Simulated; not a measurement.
# PdRh: a trial structure relaxed, part 2 of 2

The task: take a trial cell of PdRh to zero force and stress.

DFT PBE, scalar-relativistic, plane waves, PAW. The steps go on from the part before.

## 5. Relaxation on the finer mesh

The end of the coarse run is made exact in the group found at a tolerance of 0.06 Å and reduced to its primitive cell.

File input.yaml:

```yaml
crystal:
  lattice:
    - [0.0, 2.571496334, 2.571496334]
    - [2.571496334, 0.0, 2.571496334]
    - [2.571496334, 2.571496334, 0.0]
  atoms:
    - { symbol: Pd, position: [0.0, 0.0, 0.0] }
    - { symbol: Rh, position: [0.5, 0.5, 0.5] }
basis:
  ecutwfc: 420
kpoints:
  mp_grid: { grid: [18, 18, 18] }
hamiltonian:
  xc: pbe
scf:
  occupations: { method: gaussian, width: 0.1 }
output:
  forces: true
  stress: true
  eigenvalues: true
relax:
  adjacent_minimum: "off"
  f_tol: 0.01
  max_steps: 80
  cell: { stress_tol: 0.05 }
```

Started as:

```
$ dft run input.yaml --threads 1 --pin off --max-ram 2560MiB --backend cpu --events-out ev --progress --plain --runs-dir out
```

Log:

```text
Warning: RAYON_NUM_THREADS=1 ignored (pool sized by the plan → 1); use --threads N
Engine: dft, x86_64-unknown-linux-gnu
Pseudopotentials: kind: paw
Pseudopotential: Pd, paw, valence charge 18, recommended cutoff 420 eV (normal), Pd.paw
Pseudopotential: Rh, paw, valence charge 17, recommended cutoff 420 eV (normal), Rh.paw
Functional definition: PBE
  parameter kappa = 0.804
  parameter beta = 0.06672455060314922
  exchange = pbe_x(kappa = kappa, mu = beta*pi^2/3)
  correlation = pbe_c(beta = beta)
Crystal: 2 atoms, lattice volume = 34.009 Å³
Basis set: ecut = 420 eV, 645 PW (Γ), exchange–correlation on 50×50×50 points (8 copies of the dense FFT grid, shifted against one another)
Bands: 22, of which v1, the nominal top of the filled ones, is band 18 counted from 1 (17 counted from 0)
Symmetry: 48 space group operations
Space group: Fm-3m (ITA 225), of the structure as read, at distance tolerance 3.2e-5 Å
k-points: 195 of 5832
Non-local potential: Pd, projectors of the file, l = 0: 2, l = 1: 2, l = 2: 2, l = 3: 1
Non-local potential: Rh, projectors of the file, l = 0: 3, l = 1: 2, l = 2: 2, l = 3: 1
PAW form: soft (Blöchl's): semilocal exchange-correlation on the pseudo side does not see the compensation charge
PAW one-centre angular grid: Pd, 590 points (default); XC on 64 Gauss nodes
PAW one-centre angular grid: Rh, 590 points (default); XC on 64 Gauss nodes
Initial density: superposition of atomic densities (neutral atoms: chi_scale 0, normalization atom), corrected by the library's trained network
Initial wavefunctions: pseudopotential atomic-orbital guess
Functional: x = pbe(κ = 0.804, μ = 0.2195149727645171), c = pbe(β = 0.06672455060314922)
SCF iter   1: F=—  HF=-13374.161646 eV  |F-HF|=—  |Δ(HF+E_count)|=         —  Δρ=1.08e-2  dr2=3.49e-2  ethr=1.77e-3  ⟨swp⟩=5.2  Hψ=19496  notcnv=0
preconditioner: auto → Kerker (q_TF=auto, 2.741 Å⁻¹)  [metal: Δε(μ)=0.008 eV  Ē_g=7.730 eV  σ=0.100 eV  W_gap=0.05  n_scr=14 (ndim 8)  ℏωp=27.8 eV  f_vac=0.000  D(μ)=3.82/eV (n_scr^D=58)]
SCF iter   2: F=—  HF=-13374.159095 eV  |F-HF|=—  |Δ(HF+E_count)|=   2.55e-3  Δρ=5.33e-3  dr2=8.08e-3  ethr=9.96e-5  ⟨swp⟩=1.0  Hψ=5850  notcnv=0
SCF iter   3: F=—  HF=-13374.158356 eV  |F-HF|=—  |Δ(HF+E_count)|=   7.40e-4  Δρ=5.96e-4  dr2=1.31e-4  ethr=2.31e-5  ⟨swp⟩=1.0  Hψ=4266  notcnv=0
SCF iter   4: F=—  HF=-13374.158361 eV  |F-HF|=—  |Δ(HF+E_count)|=   5.01e-6  Δρ=1.50e-4  dr2=4.02e-6  ethr=3.75e-7  ⟨swp⟩=1.8  Hψ=5090  notcnv=0
SCF iter   5: F=—  HF=-13374.158364 eV  |F-HF|=—  |Δ(HF+E_count)|=   2.82e-6  Δρ=4.00e-5  dr2=6.78e-7  ethr=1.15e-8  ⟨swp⟩=2.3  Hψ=7214  notcnv=0
SCF iter   6: F=-13374.158364 eV  HF=-13374.158364 eV  |F-HF|=8.35e-9  |Δ(HF+E_count)|=   7.44e-8  Δρ=1.03e-5  dr2=2.92e-8  ethr=2.86e-10  ⟨swp⟩=3.2  Hψ=15283  notcnv=0
SCF 1 converged in 6 iterations: F = -13374.158364 eV  dr2 = 2.92e-8
relax step   1: F+E_penalty+E_count = -13374.15836379 eV  Δ(F+E_penalty+E_count) = +0.000e0 eV  max|allowed force component| = 7.126e-29 eV/Å  Δτ_max = 0.0000 Å  P = +0.464 GPa  Ω = 34.009 Å³  (6 SCF iters, dr2 threshold 1.00e-7 eV, accepted)
Crystal: 2 atoms, lattice volume = 34.161 Å³
Initial density: handed on by an earlier stage of this run
Initial wavefunctions: those handed on with the density
iter 1 solved again at ethr=5.36e-7 eV; its pass at ethr=3.10e-3 eV (dr2=1.88e-4 eV) is discarded
SCF iter   1: F=—  HF=-13374.158444 eV  |F-HF|=—  |Δ(HF+E_count)|=         —  Δρ=6.33e-4  dr2=2.24e-4  ethr=5.36e-7  ⟨swp⟩=2.3  Hψ=20761  notcnv=0
preconditioner: auto → Kerker (q_TF=auto, 2.739 Å⁻¹)  [metal: Δε(μ)=0.007 eV  Ē_g=7.696 eV  σ=0.100 eV  W_gap=0.04  n_scr=14 (ndim 8)  ℏωp=27.7 eV  f_vac=0.000  D(μ)=3.90/eV (n_scr^D=58)]
SCF iter   2: F=—  HF=-13374.158419 eV  |F-HF|=—  |Δ(HF+E_count)|=   2.42e-5  Δρ=3.19e-4  dr2=5.76e-5  ethr=5.36e-7  ⟨swp⟩=1.0  Hψ=4290  notcnv=0
SCF iter   3: F=—  HF=-13374.158411 eV  |F-HF|=—  |Δ(HF+E_count)|=   8.12e-6  Δρ=6.23e-5  dr2=2.02e-6  ethr=1.65e-7  ⟨swp⟩=1.0  Hψ=4290  notcnv=0
iter 4 did not close the SCF: its close was put off for the readings that it lacked (scf_convergence_deferred on its scf_iter line)
SCF iter   4: F=-13374.158411 eV  HF=-13374.158411 eV  |F-HF|=5.29e-9  |Δ(HF+E_count)|=   2.82e-7  Δρ=1.78e-5  dr2=8.97e-8  ethr=5.78e-9  ⟨swp⟩=2.2  Hψ=5742  notcnv=0
iter 5 did not close the SCF: its close was put off for the readings that it lacked (scf_convergence_deferred on its scf_iter line)
SCF iter   5: F=-13374.158411 eV  HF=-13374.158411 eV  |F-HF|=1.46e-9  |Δ(HF+E_count)|=   2.00e-8  Δρ=4.22e-6  dr2=5.97e-9  ethr=2.56e-10  ⟨swp⟩=2.0  Hψ=7568  notcnv=0
SCF iter   6: F=-13374.158411 eV  HF=-13374.158411 eV  |F-HF|=1.16e-10  |Δ(HF+E_count)|=   2.40e-9  Δρ=9.39e-7  dr2=2.87e-10  ethr=1.71e-11  ⟨swp⟩=1.7  Hψ=10945  notcnv=0
SCF 2 converged in 6 iterations: F = -13374.158411 eV  dr2 = 2.87e-10
relax step   2: F+E_penalty+E_count = -13374.15841097 eV  Δ(F+E_penalty+E_count) = -4.717e-5 eV  max|allowed force component| = 4.257e-29 eV/Å  Δτ_max = 0.0000 Å  P = -0.207 GPa  Ω = 34.161 Å³  energy of the carried Pulay correction = -7.328e-5 eV  (6 SCF iters, dr2 threshold 2.00e-7 eV, accepted)
Crystal: 2 atoms, lattice volume = 34.114 Å³
iter 1 solved again at ethr=5.16e-8 eV; its pass at ethr=3.10e-3 eV (dr2=1.81e-5 eV) is discarded
SCF iter   1: F=—  HF=-13374.158467 eV  |F-HF|=—  |Δ(HF+E_count)|=         —  Δρ=1.96e-4  dr2=2.15e-5  ethr=5.16e-8  ⟨swp⟩=2.3  Hψ=20802  notcnv=0
preconditioner: auto → Kerker (q_TF=auto, 2.740 Å⁻¹)  [metal: Δε(μ)=0.009 eV  Ē_g=7.704 eV  σ=0.100 eV  W_gap=0.05  n_scr=14 (ndim 8)  ℏωp=27.7 eV  f_vac=0.000  D(μ)=3.89/eV (n_scr^D=58)]
SCF iter   2: F=—  HF=-13374.158465 eV  |F-HF|=—  |Δ(HF+E_count)|=   1.39e-6  Δρ=9.90e-5  dr2=5.55e-6  ethr=5.16e-8  ⟨swp⟩=1.0  Hψ=4290  notcnv=0
SCF iter   3: F=—  HF=-13374.158464 eV  |F-HF|=—  |Δ(HF+E_count)|=   8.76e-7  Δρ=1.95e-5  dr2=1.99e-7  ethr=1.59e-8  ⟨swp⟩=1.0  Hψ=4290  notcnv=0
iter 4 did not close the SCF: its close was put off for the readings that it lacked (scf_convergence_deferred on its scf_iter line)
SCF iter   4: F=-13374.158464 eV  HF=-13374.158464 eV  |F-HF|=5.17e-10  |Δ(HF+E_count)|=   2.73e-8  Δρ=5.64e-6  dr2=9.13e-9  ethr=5.67e-10  ⟨swp⟩=2.3  Hψ=5773  notcnv=0
iter 5 did not close the SCF: its close was put off for the readings that it lacked (scf_convergence_deferred on its scf_iter line)
SCF iter   5: F=-13374.158464 eV  HF=-13374.158464 eV  |F-HF|=1.60e-10  |Δ(HF+E_count)|=   2.04e-9  Δρ=1.34e-6  dr2=5.93e-10  ethr=2.61e-11  ⟨swp⟩=2.0  Hψ=7584  notcnv=0
SCF iter   6: F=-13374.158464 eV  HF=-13374.158464 eV  |F-HF|=1.46e-11  |Δ(HF+E_count)|=  2.47e-10  Δρ=2.95e-7  dr2=2.74e-11  ethr=1.69e-12  ⟨swp⟩=1.0  Hψ=10630  notcnv=0
SCF 3 converged in 6 iterations: F = -13374.158464 eV  dr2 = 2.74e-11
relax step   3: F+E_penalty+E_count = -13374.15846428 eV  Δ(F+E_penalty+E_count) = -5.332e-5 eV  max|allowed force component| = 3.057e-29 eV/Å  Δτ_max = 0.0000 Å  P = -0.001 GPa  Ω = 34.114 Å³  energy of the carried Pulay correction = -5.063e-5 eV  (6 SCF iters, dr2 threshold 1.07e-7 eV, accepted)
Initial wavefunctions: pseudopotential atomic-orbital guess (no wavefunctions were taken with the density)
iter 1 solved again at ethr=4.25e-8 eV; its pass at ethr=3.10e-3 eV (dr2=1.49e-5 eV) is discarded
SCF iter   1: F=—  HF=-13374.158312 eV  |F-HF|=—  |Δ(HF+E_count)|=         —  Δρ=3.34e-4  dr2=7.91e-7  ethr=4.25e-8  ⟨swp⟩=2.6  Hψ=28827  notcnv=0
preconditioner: auto → Kerker (q_TF=auto, 2.740 Å⁻¹)  [metal: Δε(μ)=0.008 eV  Ē_g=7.704 eV  σ=0.100 eV  W_gap=0.05  n_scr=14 (ndim 8)  ℏωp=27.7 eV  f_vac=0.000  D(μ)=3.89/eV (n_scr^D=58)]
SCF iter   2: F=—  HF=-13374.158465 eV  |F-HF|=—  |Δ(HF+E_count)|=   1.54e-4  Δρ=1.70e-4  dr2=2.04e-7  ethr=2.26e-9  ⟨swp⟩=1.2  Hψ=4338  notcnv=0
SCF iter   3: F=—  HF=-13374.158518 eV  |F-HF|=—  |Δ(HF+E_count)|=   5.24e-5  Δρ=1.38e-6  dr2=2.31e-10  ethr=5.82e-10  ⟨swp⟩=1.0  Hψ=4291  notcnv=0
iter 4 did not close the SCF: its close was put off for the readings that it lacked (scf_convergence_deferred on its scf_iter line)
SCF iter   4: F=-13374.158518 eV  HF=-13374.158518 eV  |F-HF|=1.09e-11  |Δ(HF+E_count)|=   1.11e-9  Δρ=2.50e-7  dr2=9.86e-12  ethr=1.00e-12  ⟨swp⟩=2.2  Hψ=7285  notcnv=0
iter 5 did not close the SCF: its close was put off for the readings that it lacked (scf_convergence_deferred on its scf_iter line)
SCF iter   5: F=-13374.158518 eV  HF=-13374.158518 eV  |F-HF|=0.00e0  |Δ(HF+E_count)|=  1.09e-11  Δρ=7.54e-8  dr2=2.10e-12  ethr=1.00e-12  ⟨swp⟩=1.0  Hψ=4290  notcnv=0
iter 6 did not close the SCF: its close was put off for the readings that it lacked (scf_convergence_deferred on its scf_iter line)
SCF iter   6: F=-13374.158518 eV  HF=-13374.158518 eV  |F-HF|=1.82e-12  |Δ(HF+E_count)|=    0.00e0  Δρ=3.60e-8  dr2=6.10e-13  ethr=1.00e-12  ⟨swp⟩=1.0  Hψ=4290  notcnv=0
iter 7 did not close the SCF: its close was put off for the readings that it lacked (scf_convergence_deferred on its scf_iter line)
SCF iter   7: F=-13374.158518 eV  HF=-13374.158518 eV  |F-HF|=1.82e-12  |Δ(HF+E_count)|=    0.00e0  Δρ=8.27e-9  dr2=2.53e-14  ethr=1.00e-12  ⟨swp⟩=1.0  Hψ=4290  notcnv=0
SCF iter   8: F=-13374.158518 eV  HF=-13374.158518 eV  |F-HF|=0.00e0  |Δ(HF+E_count)|=    0.00e0  Δρ=2.06e-9  dr2=1.09e-15  ethr=1.00e-12  ⟨swp⟩=2.1  Hψ=12481  notcnv=0
SCF 4 converged in 8 iterations: F = -13374.158518 eV  dr2 = 1.09e-15
relax step   4: F+E_penalty+E_count = -13374.15851752 eV  Δ(F+E_penalty+E_count) = -5.323e-5 eV  max|allowed force component| = 3.241e-29 eV/Å  Δτ_max = 0.0000 Å  P = -0.004 GPa  Ω = 34.114 Å³  stress off target by 3.66e-3 GPa  SCF on the basis re-selected at this cell (its energy is not comparable with the rows above)  (8 SCF iters)
basis re-selected at this cell: Δ(F+E_penalty+E_count) = -5.323e-5 eV, ΔP = -0.002 GPa vs the last step (what re-selecting the basis moved, of the pressure what is left beyond the Pulay correction that the steps carried, after the strain that the cell walked since its last selection, with what the two solves' SCF thresholds leave and, on support functions, any second-order correction that the steps lacked; it is no measure of the basis error at this ecutwfc). This SCF's stress stands 3.66e-3 GPa from its target on what of the cell is left free (relax.cell.stress_tol is 5.00e-2 GPa) and its largest allowed force component is 3.24e-29 eV/Å (relax.f_tol is 1.00e-2 eV/Å): within both
SCF converged after 8 iterations
Free energy (F): -13374.158518 eV
Harris-Foulkes:  -13374.158518 eV  (|F-HF|=0.00e0)
Internal energy: -13374.139077 eV  (E = F + TS)
E sigma→0 (E₀):  -13374.148797 eV
Entropy (-TS):   -0.019441 eV (-9.720 meV/atom)
Fermi energy:    16.754405 eV
--- Per-component energies (eV) ---
  E_band       = -362.413368
  E_kinetic    = 1087.006207
  E_local      = -3957.585768  (includes V_loc(G=0)·N_el)
  E_nonlocal   = 575.090861
  E_hartree    = 1512.027068
  E_xc         = -388.773249
  E_vxc        = -487.667967  (∫ρ·V_xc dr)
  E_paw        = -7338.741729  (= ΣΔE_a)
  E_vpaw       = -603.311916  (= ΣTr[D̂ρ^β])
  E_aug_tail   = 0.001080  (compensation charges beyond the density's cutoff)
  E_ewald      = -4863.163548
  E_smearing   = -0.019441  (= −TS)
  E_closure    = 0.000000  (closes the sum)
  Σ components = -13374.158518   (vs F -13374.158518, Δ=0.00e0)
--- Forces (eV/Å), atoms counted from 1 ---
  atom   1  Pd    -0.00000000     0.00000000     0.00000000
  atom   2  Rh     0.00000000    -0.00000000     0.00000000
  max |Σ_I F_I| component: 6.14e-29 eV/Å
--- Stress (GPa, compression-positive) ---
       -0.003665      -0.000000      -0.000000
       -0.000000      -0.003665      -0.000000
       -0.000000      -0.000000      -0.003665
  P = ⅓ Tr σ = -0.0037 GPa (-0.037 kbar)
--- Band table (eV; the first three rows and the last of 195) ---
  k-point 0: bands = ["-67.7671", "-61.0653", "-33.4947", "-33.4947", "-33.4947", "-28.9681", "-28.9681", "-28.9681", "10.3884", "11.8869", "11.8869", "12.5383", "12.5383", "12.5383", "17.0883", "17.0883", "17.0883", "18.5103", "18.5103", "27.3658", "28.2283", "28.2283"]
  k-point 1: bands = ["-67.7670", "-61.0653", "-33.4949", "-33.4946", "-33.4946", "-28.9692", "-28.9686", "-28.9686", "10.4526", "11.9182", "11.9182", "12.5434", "12.5703", "12.5703", "17.0517", "17.0613", "17.0613", "18.4222", "18.4222", "27.4002", "27.8537", "28.2978"]
  k-point 2: bands = ["-67.7669", "-61.0653", "-33.4954", "-33.4943", "-33.4943", "-28.9721", "-28.9700", "-28.9700", "10.6429", "12.0119", "12.0119", "12.5601", "12.6650", "12.6650", "16.9462", "16.9801", "16.9801", "18.1712", "18.1712", "26.6702", "27.7751", "28.4898"]
  k-point 194: bands = ["-67.7654", "-61.0648", "-33.5123", "-33.5101", "-33.4940", "-28.9885", "-28.9753", "-28.9743", "12.5455", "12.6295", "12.9300", "13.0407", "14.3869", "14.7758", "15.5287", "16.0577", "16.2459", "16.5102", "19.5277", "20.2980", "22.1533", "22.3788"]
--- Relaxed structure (3 steps of the walk, 3 accepted, 1 SCFs on fresh bases) ---
  F+E_penalty+E_count = -13374.15851752 eV   max|allowed force component| = 3.241e-29 eV/Å   (the final SCF, on the basis selected at the relaxed cell)
  cell:  # Å, volume = 34.1135 Å³
    - [1.5925265795170665e-35, 2.5741402254269774, 2.5741402254269774]
    - [2.5741402254269774, 1.783402493437176e-34, 2.5741402254269774]
    - [2.5741402254269774, 2.5741402254269774, 3.4712221974101216e-34]
  atoms:
    - { symbol: Pd, position: [1.706598677883586e-37, -1.9503984890225305e-37, -6.82639471099586e-37] }
    - { symbol: Rh, position: [0.5, 0.5, 0.5] }
```

Wall time 34 s (1 thread of Intel Xeon Platinum 8259CL at 2.50GHz (Skylake/Cascade Lake), shared host); peak memory 0.56 GiB.

Step by step:

| step | energy from step 1 (eV/cell) | largest force component (eV/Å) | pressure (GPa) | volume (Å³) |
| --- | --- | --- | --- | --- |
| 1 | 0.0000 | 0.0000 | 0.46 | 34.01 |
| 2 | 0.0000 | 0.0000 | -0.21 | 34.16 |
| 3 | -0.0001 | 0.0000 | 0.00 | 34.11 |
| 4 | -0.0002 | 0.0000 | 0.00 | 34.11 |

Step 1 is the start. Step 4 repeats the geometry before it on a plane-wave basis chosen anew for that cell, so its energy need not be comparable with the rows above.

Lengths and angles in the start's conventional setting:

|  | before | after | change |
| --- | --- | --- | --- |
| a (Å) | 5.143 | 5.148 | +0.1 % |
| b (Å) | 5.143 | 5.148 | +0.1 % |
| c (Å) | 5.143 | 5.148 | +0.1 % |
| volume (Å³/atom) | 17.00 | 17.06 | +0.3 % |
| shortest distance (Å) | 2.571 | 2.574 | +0.1 % |
| space group (0.01 Å) | Fm-3m | Fm-3m | same |

The run keeps the 48 symmetry operations of the start, so it could not have lowered the symmetry.

## 6. Changing settings: hubbard.sites [{species: Rh, l: d, u_eff: 6.0}], hubbard.double_counting amf

File input.yaml:

```yaml
crystal:
  lattice:
    - [0.0, 2.5741402254, 2.5741402254]
    - [2.5741402254, 0.0, 2.5741402254]
    - [2.5741402254, 2.5741402254, 0.0]
  atoms:
    - { symbol: Pd, position: [0.0, 0.0, 0.0] }
    - { symbol: Rh, position: [0.5, 0.5, 0.5] }
basis:
  ecutwfc: 420
kpoints:
  mp_grid: { grid: [18, 18, 18] }
hamiltonian:
  xc: pbe
  hubbard: { sites: [{ species: Rh, l: d, u_eff: 6.0 }], double_counting: amf }
scf:
  occupations: { method: gaussian, width: 0.1 }
output:
  forces: true
  eigenvalues: true
  stress: true
```

Started as:

```
$ dft run input.yaml --threads 1 --pin off --max-ram 2560MiB --backend cpu --events-out ev --progress --plain --runs-dir out
```

Log, cut to the lines that bear on the results:

```text
Warning: RAYON_NUM_THREADS=1 ignored (pool sized by the plan → 1); use --threads N
Pd: projections on atomic orbitals take those of the free atom [Ar 3d10] 4s2 4p6 4d10, of charge +0.00 (hamiltonian.pseudopotentials.projection_atoms); the dataset's partial waves leave at most 1.0e-5 of an orbital's norm unspanned inside its sphere
Rh: projections on atomic orbitals take those of the free atom [Ar 3d10] 4s2 4p6 4d8 5s1, of charge +0.00 (hamiltonian.pseudopotentials.projection_atoms); the dataset's partial waves leave at most 8.9e-6 of an orbital's norm unspanned inside its sphere
[...]
Pseudopotentials: kind: paw
Pseudopotential: Pd, paw, valence charge 18, recommended cutoff 420 eV (normal), Pd.paw
Pseudopotential: Rh, paw, valence charge 17, recommended cutoff 420 eV (normal), Rh.paw
Functional definition: PBE
[...]
Crystal: 2 atoms, lattice volume = 34.114 Å³
[...]
the search or the solves at the SCF's close seem to have found levels that the self-consistency loop had missed (the run counts 1). By its estimate they hold under 1e-12 electrons; where the run keeps them, the occupations were computed again with them
[...]
SCF converged after 10 iterations
Free energy (F): -13374.294306 eV
[...]
E sigma→0 (E₀):  -13374.285956 eV
Entropy (-TS):   -0.016700 eV (-8.350 meV/atom)
Fermi energy:    16.721713 eV
[...]
DFT+U double counting: amf (around mean field; hamiltonian.hubbard.double_counting)
--- Forces (eV/Å), atoms counted from 1 ---
  atom   1  Pd    -0.00000000    -0.00000000    -0.00000000
  atom   2  Rh     0.00000000    -0.00000000    -0.00000000
[...]
--- Stress (GPa, compression-positive) ---
        3.762732       0.000000       0.000000
        0.000000       3.762732       0.000000
        0.000000      -0.000000       3.762732
  P = ⅓ Tr σ = 3.7627 GPa (37.627 kbar)
--- Band table (eV; the first three rows and the last of 195) ---
[... band rows left out ...]
[...]
Occupation matrices written to <dir>
```

It took 16 s on 1 thread of Intel Xeon Platinum 8259CL at 2.50GHz (Skylake/Cascade Lake), shared host; peak memory 0.58 GiB.

| run | ending | energy change | pressure (GPa) | gap (eV) | force (eV/Å) | cycles | time |
| --- | --- | --- | --- | --- | --- | --- | --- |
| step 5 | converged | 0 | 0.0 | 0.00 | 0.00 | - | 34 s |
| variant | converged | -67.9 meV/atom (U changed: no physical gain or loss) | 3.8 | 0.00 | 0.00 | 10 | 16 s |

Changing the Hubbard U moves the energy by -67.9 meV/atom, and the pressure goes from 0.0 to 3.8 GPa. The U term adds an energy of its own, so the shift says nothing about which run is better.

## 7. Summary of results

The summary covers parts 1 to 2. Changes of volume or cell count from the first structure of part 1.

| quantity | value |
| --- | --- |
| symmetry at the end (tolerance 0.05 Å) | space group Fm-3m (No. 225) |
| conventional cell | a = 5.148 Å, b = 5.148 Å, c = 5.148 Å, α = 90.00°, β = 90.00°, γ = 90.00° |
| volume | 17.06 Å³/atom |
| energy over the elements | +0.80 eV/atom |
| gap on the mesh | none (metal) |

In words: The space group Fm-3m (No. 225) is kept, and the volume per atom grows by 16.4 % from the first guess. With a positive formation energy it can't be a ground state. No finished test with a distortion of lower symmetry is shown, so the end may be a saddle point. Other magnetic orders were not searched.
